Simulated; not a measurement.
# AlH₂Cl₃: a reaction over two bond lengths

Aim: map the energy of the system AlCl₃ + H₂ over two coordinates, and find its wells, ridges and stiffness.

Computed with an electronic-structure code. Level: RKS PBE0-D4/def2-SVP.

### Step 1. Reference: AlH2Cl3 by itself

The input, input.yaml:

```yaml
crystal:
  periodic: [false, false, false]
  atoms:
    - { symbol: Al, position_ang: [0.272263, -0.577269, -0.033924] }
    - { symbol: Cl, position_ang: [0.626907, 1.87775, -0.815636] }
    - { symbol: Cl, position_ang: [-0.448673, -1.854908, -1.517755] }
    - { symbol: Cl, position_ang: [1.454032, -1.139476, 1.59128] }
    - { symbol: H, position_ang: [-0.658342, 1.149375, 0.138359] }
    - { symbol: H, position_ang: [-1.246187, 0.544428, 0.637777] }
basis:
  gaussian: { orbitals: def2-SVP }
hamiltonian:
  xc: pbe0
  dispersion: d4
output:
  forces: true
relax:
  f_tol: 0.02
  max_steps: 120
  constraints:
    - { distance: [0, 5] }
    - { distance: [1, 4] }
    - { distance: [0, 1] }
    - { distance: [4, 5] }
  escape_saddle: false
```

The run is started by

```sh
$ dft run input.yaml --threads 1 --pin off --max-ram 2560MiB --backend cpu --events-out ev --progress --plain --runs-dir out
```

Output, cut to the lines that bear on the results:

```text
Warning: RAYON_NUM_THREADS=1 ignored (pool sized by the plan → 1); use --threads N
[...]
Functional definition: PBE0
[...]
796 factors; integrals over basis functions are off by at most 2.6e-4 eV
[...]
mean field -44171.69533805 eV, -1623.2798630231 hartree, gradient 2.2e-5 eV, S^2 0.000000; 0 other end points of the search recorded, 0 dependent functions left out
[...]
reference -44171.69536364 eV, -1623.2798639631 hartree; 33, 33 occupied and 49, 49 virtual orbitals, 796 factors
relax step   1: F+E_penalty+E_count = -44171.85106004 eV  Δ(F+E_penalty+E_count) = +0.000e0 eV  max|allowed force component| = 2.200e-1 eV/Å  Δτ_max = 0.0000 Å  (22 SCF iters, accepted)
[...]
relax step   2: F+E_penalty+E_count = -44171.85584722 eV  Δ(F+E_penalty+E_count) = -4.787e-3 eV  max|allowed force component| = 1.463e-2 eV/Å  Δτ_max = 0.0148 Å  (26 SCF iters, accepted)
  distance Al 0 - H 5 held at 2.003766 Å   reaction = +8.0088e-1 eV/Å
  distance Cl 1 - H 4 held at 1.758551 Å   reaction = -5.2300e-1 eV/Å
  distance Al 0 - Cl 1 held at 2.600762 Å   reaction = +2.1413e0 eV/Å
  distance H 4 - H 5 held at 0.980276 Å   reaction = +8.6428e-1 eV/Å
796 factors; integrals over basis functions are off by at most 2.6e-4 eV
[...]
mean field -44171.69935856 eV, -1623.2800107738 hartree, gradient 1.0e-5 eV, S^2 0.000000; 1 other end points of the search recorded, 0 dependent functions left out
[...]
reference -44171.69938412 eV, -1623.2800117132 hartree; 33, 33 occupied and 49, 49 virtual orbitals, 796 factors
Total energy: -44171.85587278 eV, -1623.2857625653 hartree
Atom 0 at     0.273189    -0.578379    -0.034063 Å, force    -0.308882     2.453964    -0.376031 eV/Å
Atom 1 at     0.627728     1.876565    -0.816056 Å, force     0.091803    -1.814708     0.361910 eV/Å
Atom 2 at    -0.447067    -1.843733    -1.508160 Å, force     0.002906     0.014539     0.009890 eV/Å
Atom 3 at     1.444607    -1.132759     1.582512 Å, force    -0.010073     0.009937    -0.011234 eV/Å
Atom 4 at    -0.651715     1.137377     0.137426 Å, force    -0.916873    -0.731586     0.728195 eV/Å
Atom 5 at    -1.246742     0.540829     0.638441 Å, force     1.141119     0.067853    -0.712730 eV/Å
Dipole moment:    -0.213333    -0.210660     0.179156 e Å
```

Run time: 4.4 s. Hardware: 1 thread of Intel Xeon 6975P-C (Granite Rapids), shared host; peak memory 0.2 GiB.

Energy and force along the way:

| step | energy from step 1 (eV) | largest force component (eV/Å) |
| --- | --- | --- |
| 1 | 0.0000 | 0.2200 |
| 2 | -0.0048 | 0.0146 |

Bond lengths before and after, largest changes first:

| bond | before (Å) | after (Å) | change (Å) |
| --- | --- | --- | --- |
| Al1–Cl4 | 2.087 | 2.072 | -0.015 |
| Al1–Cl3 | 2.087 | 2.072 | -0.015 |
| Al1–H5 | 1.969 | 1.957 | -0.012 |
| Al1–Cl2 | 2.601 | 2.601 | +0.000 |

### Step 2. The grid

First coordinate, distance Al1–H6 (bond that forms): 13 values from 1.368 to 2.868 Å. Second coordinate, distance H5–H6 (bond that breaks): 13 values from 0.666 to 2.166 Å.

Relaxed at each point: all other coordinates. Energies count from a guessed transition structure relaxed with its forming and breaking bonds held. Points are written as (first, second).

Of the runs on the grid, 3 are shown in the steps below; the others differ only in the two coordinates.

### Step 3. The run at (1.435 Å, 1.297 Å)

The input, input.yaml:

```yaml
crystal:
  periodic: [false, false, false]
  atoms:
    - { symbol: Al, position_ang: [-0.017992, -0.518571, 0.130332] }
    - { symbol: Cl, position_ang: [0.586145, 1.691279, -0.747853] }
    - { symbol: Cl, position_ang: [-0.3963, -1.758821, -1.512076] }
    - { symbol: Cl, position_ang: [1.455268, -1.062818, 1.513141] }
    - { symbol: H, position_ang: [-0.536377, 1.335514, 0.02105] }
    - { symbol: H, position_ang: [-1.090745, 0.313318, 0.595506] }
basis:
  gaussian: { orbitals: def2-SVP }
hamiltonian:
  xc: pbe0
  dispersion: d4
output:
  forces: true
relax:
  f_tol: 0.02
  max_steps: 50
  escape_saddle: false
  constraints: [{ distance: [0, 5] }, { distance: [4, 5] }]
scf:
  lower_state_search: "off"
```

The run is started by

```sh
$ dft run input.yaml --threads 1 --pin off --max-ram 2560MiB --backend cpu --events-out ev --progress --plain --runs-dir out
```

Output, cut to the lines that bear on the results:

```text
Warning: RAYON_NUM_THREADS=1 ignored (pool sized by the plan → 1); use --threads N
[...]
[... 1 set-up line as earlier in the session ...]
[...]
799 factors; integrals over basis functions are off by at most 2.2e-4 eV
[...]
mean field -44171.62834542 eV, -1623.2774010890 hartree, gradient 3.5e-6 eV, S^2 0.000000; 0 other end points of the search recorded, 0 dependent functions left out
[...]
reference -44171.62837060 eV, -1623.2774020144 hartree; 33, 33 occupied and 49, 49 virtual orbitals, 799 factors
relax step   1: F+E_penalty+E_count = -44171.78371976 eV  Δ(F+E_penalty+E_count) = +0.000e0 eV  max|allowed force component| = 1.626e-1 eV/Å  Δτ_max = 0.0000 Å  (13 SCF iters, accepted)
[...]
relax step   3: F+E_penalty+E_count = -44171.78829672 eV  Δ(F+E_penalty+E_count) = -1.602e-3 eV  max|allowed force component| = 3.176e-2 eV/Å  Δτ_max = 0.0171 Å  (18 SCF iters, accepted)
[...]
relax step   4: F+E_penalty+E_count = -44171.78864011 eV  Δ(F+E_penalty+E_count) = -3.434e-4 eV  max|allowed force component| = 1.477e-2 eV/Å  Δτ_max = 0.0071 Å  (14 SCF iters, accepted)
  distance Al 0 - H 5 held at 1.435000 Å   reaction = -3.2376e0 eV/Å
  distance H 4 - H 5 held at 1.297000 Å   reaction = -4.5642e-1 eV/Å
Total energy: -44171.78866527 eV, -1623.2832927349 hartree
Atom 0 at    -0.013157    -0.538994     0.132072 Å, force     2.387626    -1.938733    -1.015429 eV/Å
Atom 1 at     0.570618     1.720413    -0.745041 Å, force    -0.001930    -0.002608     0.001760 eV/Å
Atom 2 at    -0.408617    -1.769210    -1.515684 Å, force     0.006927     0.004986     0.004821 eV/Å
Atom 3 at     1.454549    -1.068839     1.528492 Å, force    -0.001715     0.001648    -0.009390 eV/Å
Atom 4 at    -0.528895     1.342763     0.014783 Å, force     0.192069     0.368860    -0.202390 eV/Å
Atom 5 at    -1.074498     0.313767     0.585479 Å, force    -2.582977     1.565847     1.220628 eV/Å
Dipole moment:    -0.248372     0.411913     0.057249 e Å
Checks for a lower state left out: stability, starts, cluster_reference, orbital_swaps, neighbouring_geometries, increment
```

Wall time 4.8 s (1 thread of Intel Xeon 6975P-C (Granite Rapids), shared host); peak memory 0.17 GiB.

Step by step:

| step | energy from step 1 (eV) | largest force component (eV/Å) |
| --- | --- | --- |
| 1 | 0.0000 | 0.1626 |
| 2 | -0.0030 | 0.0996 |
| 3 | -0.0046 | 0.0318 |
| 4 | -0.0049 | 0.0148 |

Bond lengths before and after, largest changes first:

| bond | before (Å) | after (Å) | change (Å) |
| --- | --- | --- | --- |
| Al1–Cl2 | 2.453 | 2.493 | +0.040 |
| Cl2–H5 | 1.406 | 1.389 | -0.018 |
| Al1–Cl3 | 2.093 | 2.094 | +0.001 |
| Al1–Cl4 | 2.093 | 2.094 | +0.001 |
| Al1–H6 | 1.435 | 1.435 | +0.000 |

That is 6 kJ/mol from the zero.

### Step 4. Point (1.528 Å, 1.431 Å)

The input, input.yaml:

```yaml
crystal:
  periodic: [false, false, false]
  atoms:
    - { symbol: Al, position_ang: [-0.023828, -0.5522, 0.141648] }
    - { symbol: Cl, position_ang: [0.597939, 1.679669, -0.752376] }
    - { symbol: Cl, position_ang: [-0.362803, -1.775453, -1.522595] }
    - { symbol: Cl, position_ang: [1.483514, -1.081427, 1.493984] }
    - { symbol: H, position_ang: [-0.520485, 1.411355, -0.006133] }
    - { symbol: H, position_ang: [-1.174336, 0.317958, 0.645574] }
basis:
  gaussian: { orbitals: def2-SVP }
hamiltonian:
  xc: pbe0
  dispersion: d4
output:
  forces: true
relax:
  f_tol: 0.02
  max_steps: 50
  escape_saddle: false
  constraints: [{ distance: [0, 5] }, { distance: [4, 5] }]
scf:
  lower_state_search: "off"
```

The run is started by

```sh
$ dft run input.yaml --threads 1 --pin off --max-ram 2560MiB --backend cpu --events-out ev --progress --plain --runs-dir out
```

Output, cut to the lines that bear on the results:

```text
Warning: RAYON_NUM_THREADS=1 ignored (pool sized by the plan → 1); use --threads N
[...]
[... 1 set-up line as earlier in the session ...]
[...]
798 factors; integrals over basis functions are off by at most 3.1e-4 eV
[...]
mean field -44171.88381927 eV, -1623.2867895798 hartree, gradient 2.9e-6 eV, S^2 0.000000; 0 other end points of the search recorded, 0 dependent functions left out
[...]
reference -44171.88384439 eV, -1623.2867905031 hartree; 33, 33 occupied and 49, 49 virtual orbitals, 798 factors
relax step   1: F+E_penalty+E_count = -44172.03813252 eV  Δ(F+E_penalty+E_count) = +0.000e0 eV  max|allowed force component| = 1.280e-1 eV/Å  Δτ_max = 0.0000 Å  (13 SCF iters, accepted)
[...]
relax step   4: F+E_penalty+E_count = -44172.04210123 eV  Δ(F+E_penalty+E_count) = +2.838e-4 eV  max|allowed force component| = 7.359e-2 eV/Å  Δτ_max = 0.0177 Å  (16 SCF iters, rejected (line search))
[...]
relax step   5: F+E_penalty+E_count = -44172.04266883 eV  Δ(F+E_penalty+E_count) = -2.838e-4 eV  max|allowed force component| = 4.769e-3 eV/Å  Δτ_max = 0.0088 Å  (13 SCF iters, accepted)
  distance Al 0 - H 5 held at 1.528000 Å   reaction = -1.2060e0 eV/Å
  distance H 4 - H 5 held at 1.431000 Å   reaction = -3.2689e-1 eV/Å
Total energy: -44172.04269393 eV, -1623.2926281160 hartree
Atom 0 at    -0.019082    -0.575345     0.144062 Å, force     0.899976    -0.705616    -0.388602 eV/Å
Atom 1 at     0.585820     1.706895    -0.751219 Å, force    -0.000221     0.000994    -0.000044 eV/Å
Atom 2 at    -0.376125    -1.784587    -1.528622 Å, force     0.001904     0.000385     0.004769 eV/Å
Atom 3 at     1.484157    -1.085282     1.510753 Å, force    -0.003296    -0.001539    -0.003611 eV/Å
Atom 4 at    -0.516903     1.421224    -0.010550 Å, force     0.145033     0.254232    -0.147346 eV/Å
Atom 5 at    -1.157865     0.316996     0.635678 Å, force    -1.043396     0.451545     0.534834 eV/Å
Dipole moment:    -0.219637     0.443028     0.032532 e Å
Checks for a lower state left out: stability, starts, cluster_reference, orbital_swaps, neighbouring_geometries, increment
```

It took 5.9 s on 1 thread of Intel Xeon 6975P-C (Granite Rapids), shared host; peak memory 0.17 GiB.

Step by step:

| step | energy from step 1 (eV) | largest force component (eV/Å) |
| --- | --- | --- |
| 1 | 0.0000 | 0.1280 |
| 2 | -0.0028 | 0.0995 |
| 3 | -0.0043 | 0.0343 |
| 4 | -0.0040 | 0.0736 |
| 5 | -0.0045 | 0.0048 |

Bond lengths before and after, largest changes first:

| bond | before (Å) | after (Å) | change (Å) |
| --- | --- | --- | --- |
| Al1–Cl2 | 2.483 | 2.525 | +0.042 |
| Cl2–H5 | 1.371 | 1.359 | -0.012 |
| Al1–Cl3 | 2.093 | 2.095 | +0.002 |
| Al1–Cl4 | 2.093 | 2.095 | +0.002 |
| Al1–H6 | 1.528 | 1.528 | +0.000 |

Energy on the map's scale: −18 kJ/mol.

### Step 5. Grid point (2.272 Å, 0.733 Å)

The input, input.yaml:

```yaml
crystal:
  periodic: [false, false, false]
  atoms:
    - { symbol: Al, position_ang: [0.562229, -0.289064, -0.277597] }
    - { symbol: Cl, position_ang: [1.121942, 1.573735, -1.048737] }
    - { symbol: Cl, position_ang: [-0.526816, -1.626562, -1.452335] }
    - { symbol: Cl, position_ang: [1.315914, -0.933875, 1.558462] }
    - { symbol: H, position_ang: [-1.110114, 0.947948, 0.461345] }
    - { symbol: H, position_ang: [-1.363156, 0.32772, 0.758962] }
basis:
  gaussian: { orbitals: def2-SVP }
hamiltonian:
  xc: pbe0
  dispersion: d4
output:
  forces: true
relax:
  f_tol: 0.02
  max_steps: 50
  escape_saddle: false
  constraints: [{ distance: [0, 5] }, { distance: [4, 5] }]
scf:
  lower_state_search: "off"
```

The run is started by

```sh
$ dft run input.yaml --threads 1 --pin off --max-ram 2560MiB --backend cpu --events-out ev --progress --plain --runs-dir out
```

Output, cut to the lines that bear on the results:

```text
Warning: RAYON_NUM_THREADS=1 ignored (pool sized by the plan → 1); use --threads N
[...]
[... 1 set-up line as earlier in the session ...]
[...]
794 factors; integrals over basis functions are off by at most 2.1e-4 eV
[...]
mean field -44173.19283803 eV, -1623.3348951321 hartree, gradient 6.6e-6 eV, S^2 0.000000; 0 other end points of the search recorded, 0 dependent functions left out
[...]
reference -44173.19286280 eV, -1623.3348960425 hartree; 33, 33 occupied and 49, 49 virtual orbitals, 794 factors
relax step   1: F+E_penalty+E_count = -44173.34983737 eV  Δ(F+E_penalty+E_count) = +0.000e0 eV  max|allowed force component| = 7.258e-2 eV/Å  Δτ_max = 0.0000 Å  (12 SCF iters, accepted)
[...]
relax step   2: F+E_penalty+E_count = -44173.35427199 eV  Δ(F+E_penalty+E_count) = -4.435e-3 eV  max|allowed force component| = 3.505e-2 eV/Å  Δτ_max = 0.0713 Å  (17 SCF iters, accepted)
[...]
relax step   3: F+E_penalty+E_count = -44173.35511258 eV  Δ(F+E_penalty+E_count) = -8.406e-4 eV  max|allowed force component| = 5.484e-3 eV/Å  Δτ_max = 0.0240 Å  (17 SCF iters, accepted)
  distance Al 0 - H 5 held at 2.272000 Å   reaction = +4.0584e-2 eV/Å
  distance H 4 - H 5 held at 0.733000 Å   reaction = -1.3324e0 eV/Å
Total energy: -44173.35513728 eV, -1623.3408595196 hartree
Atom 0 at     0.548951    -0.288481    -0.269604 Å, force    -0.039197     0.016146     0.020278 eV/Å
Atom 1 at     1.138032     1.555999    -1.054504 Å, force     0.000545    -0.005484     0.000928 eV/Å
Atom 2 at    -0.503559    -1.635505    -1.463588 Å, force     0.003534     0.000237    -0.001273 eV/Å
Atom 3 at     1.338381    -0.943117     1.545914 Å, force     0.002723    -0.000067    -0.002598 eV/Å
Atom 4 at    -1.146810     0.973114     0.478014 Å, force     0.417997     1.152415    -0.521057 eV/Å
Atom 5 at    -1.374997     0.337892     0.763868 Å, force    -0.385603    -1.163247     0.503721 eV/Å
Dipole moment:    -0.253662     0.136585     0.123831 e Å
Checks for a lower state left out: stability, starts, cluster_reference, orbital_swaps, neighbouring_geometries, increment
```

Wall time 3.8 s (1 thread of Intel Xeon 6975P-C (Granite Rapids), shared host); peak memory 0.17 GiB.

Energy on the map's scale: −145 kJ/mol.

### Step 6. The map

169 points were computed. Energies in kJ/mol, from a guessed transition structure relaxed with its forming and breaking bonds held:

| distance H5–H6 (bond that breaks) (Å) ↓, distance Al1–H6 (bond that forms) (Å) → | 1.368 | 1.435 | 1.528 | 1.633 | 1.748 | 1.870 | 1.999 | 2.133 | 2.272 | 2.415 | 2.562 | 2.713 | 2.868 |
| --- | --- | --- | --- | --- | --- | --- | --- | --- | --- | --- | --- | --- | --- |
| 2.166 | 3 | −20 | −35 | −35 | −22 | 1 | 31 | 65 | 101 | 136 | 171 | 203 | 233 |
| 2.011 | 6 | −17 | −32 | −33 | −20 | 2 | 31 | 64 | 99 | 133 | 166 | 197 | 225 |
| 1.860 | 10 | −14 | −29 | −31 | −19 | 3 | 31 | 63 | 96 | 128 | 159 | 187 | 211 |
| 1.713 | 14 | −10 | −26 | −28 | −17 | 3 | 30 | 59 | 90 | 120 | 147 | 170 | 187 |
| 1.570 | 19 | −5 | −22 | −25 | −16 | 3 | 26 | 53 | 80 | 105 | 125 | 138 | 148 |
| 1.431 | 26 | 0 | −18 | −23 | −16 | 0 | 20 | 41 | 61 | 76 | 85 | 93 | 100 |
| 1.297 | 33 | 6 | −14 | −22 | −18 | −9 | 4 | 15 | 23 | 30 | 36 | 41 | 46 |
| 1.168 | 40 | 11 | −13 | −26 | −30 | −30 | −31 | −30 | −26 | −22 | −18 | −14 | −11 |
| 1.046 | 43 | 11 | −20 | −44 | −62 | −72 | −77 | −78 | −76 | −73 | −70 | −67 | −64 |
| 0.931 | 25 | −13 | −52 | −81 | −100 | −111 | −117 | −119 | −118 | −116 | −113 | −111 | −109 |
| 0.826 | 1 | −37 | −75 | −104 | −123 | −135 | −140 | −142 | −142 | −141 | −139 | −137 | −135 |
| 0.733 | 0 | −38 | −76 | −105 | −124 | −136 | −142 | −144 | −145 | −144 | −142 | −140 | −139 |
| 0.666 | 18 | −19 | −56 | −85 | −104 | −116 | −122 | −125 | −126 | −125 | −123 | −122 | −121 |

The dipole moment (D) at each point:

```
distance H5–H6 (bond that breaks) (Å) ↓, distance Al1–H6 (bond that forms) (Å) →  1.368  1.435  1.528  1.633  1.748  1.870  1.999  2.133  2.272  2.415  2.562  2.713  2.868
                                                                           2.166   3.77   3.70   3.60   3.45   3.32   3.17   3.02   2.84   2.77   2.71   2.72   2.74   2.89
                                                                           2.011   3.54   3.47   3.37   3.22   3.10   2.92   2.77   2.62   2.52   2.48   2.50   2.59   2.73
                                                                           1.860   3.28   3.21   3.10   2.97   2.80   2.66   2.51   2.35   2.25   2.23   2.27   2.35   2.43
                                                                           1.713   3.00   2.94   2.83   2.71   2.56   2.39   2.23   2.10   2.01   1.96   1.92   1.80   1.36
                                                                           1.570   2.73   2.67   2.56   2.47   2.33   2.17   1.99   1.85   1.71   1.53   1.22   0.81   0.64
                                                                           1.431   2.51   2.46   2.38   2.27   2.13   1.97   1.79   1.57   1.30   1.11   1.01   0.93   0.83
                                                                           1.297   2.37   2.33   2.24   2.14   2.00   1.82   1.62   1.50   1.51   1.44   1.32   1.17   0.99
                                                                           1.168   2.28   2.25   2.18   2.07   1.95   1.91   2.01   1.93   1.79   1.63   1.43   1.21   0.98
                                                                           1.046   2.26   2.25   2.21   2.35   2.41   2.30   2.19   2.03   1.83   1.61   1.37   1.13   0.92
                                                                           0.931   2.77   2.73   2.67   2.58   2.47   2.33   2.16   1.96   1.74   1.48   1.22   0.97   0.77
                                                                           0.826   2.82   2.76   2.67   2.57   2.44   2.29   2.11   1.88   1.63   1.36   1.11   0.87   0.68
                                                                           0.733   2.81   2.74   2.64   2.52   2.38   2.21   2.02   1.79   1.51   1.24   0.99   0.77   0.58
                                                                           0.666   2.78   2.70   2.60   2.47   2.32   2.15   1.94   1.70   1.45   1.19   0.94   0.72   0.53
```

Energy (kJ/mol) at eleven even steps along the easiest path on the interpolated surface, from its minimum near (1.633 Å, 2.166 Å): −37, −34, −30, −25, −22, −33, −108, −146, −147, −145, −142.

### Step 7. What came out

| quantity | value |
| --- | --- |
| lowest point | (2.272 Å, 0.733 Å), −145 kJ/mol |
| highest computed point | (2.868 Å, 2.166 Å), 378 kJ/mol above the lowest |
| dipole moment (D) | 0.53 at (2.868 Å, 0.666 Å) to 3.77 at (1.368 Å, 2.166 Å); 1.51 at the lowest point |
| time for the whole task | 14 min on 1 thread, shared host |

In words: The lowest computed point is at (2.272 Å, 0.733 Å), −145 kJ/mol from a guessed transition structure relaxed with its forming and breaking bonds held. No other kind of well shows on this grid. The highest computed point, (2.868 Å, 2.166 Å), lies 378 kJ/mol above the lowest. Two valleys reach the map's edge, at (1.633 Å, 2.166 Å) and at (2.868 Å, 0.733 Å). On the interpolated surface the pass between them lies about 15 kJ/mol above the first of these points and 120 kJ/mol above the second. Round the minimum the two coordinates are nearly uncoupled. The reference is spin-restricted, so regions with a bond pulled apart lie too high.
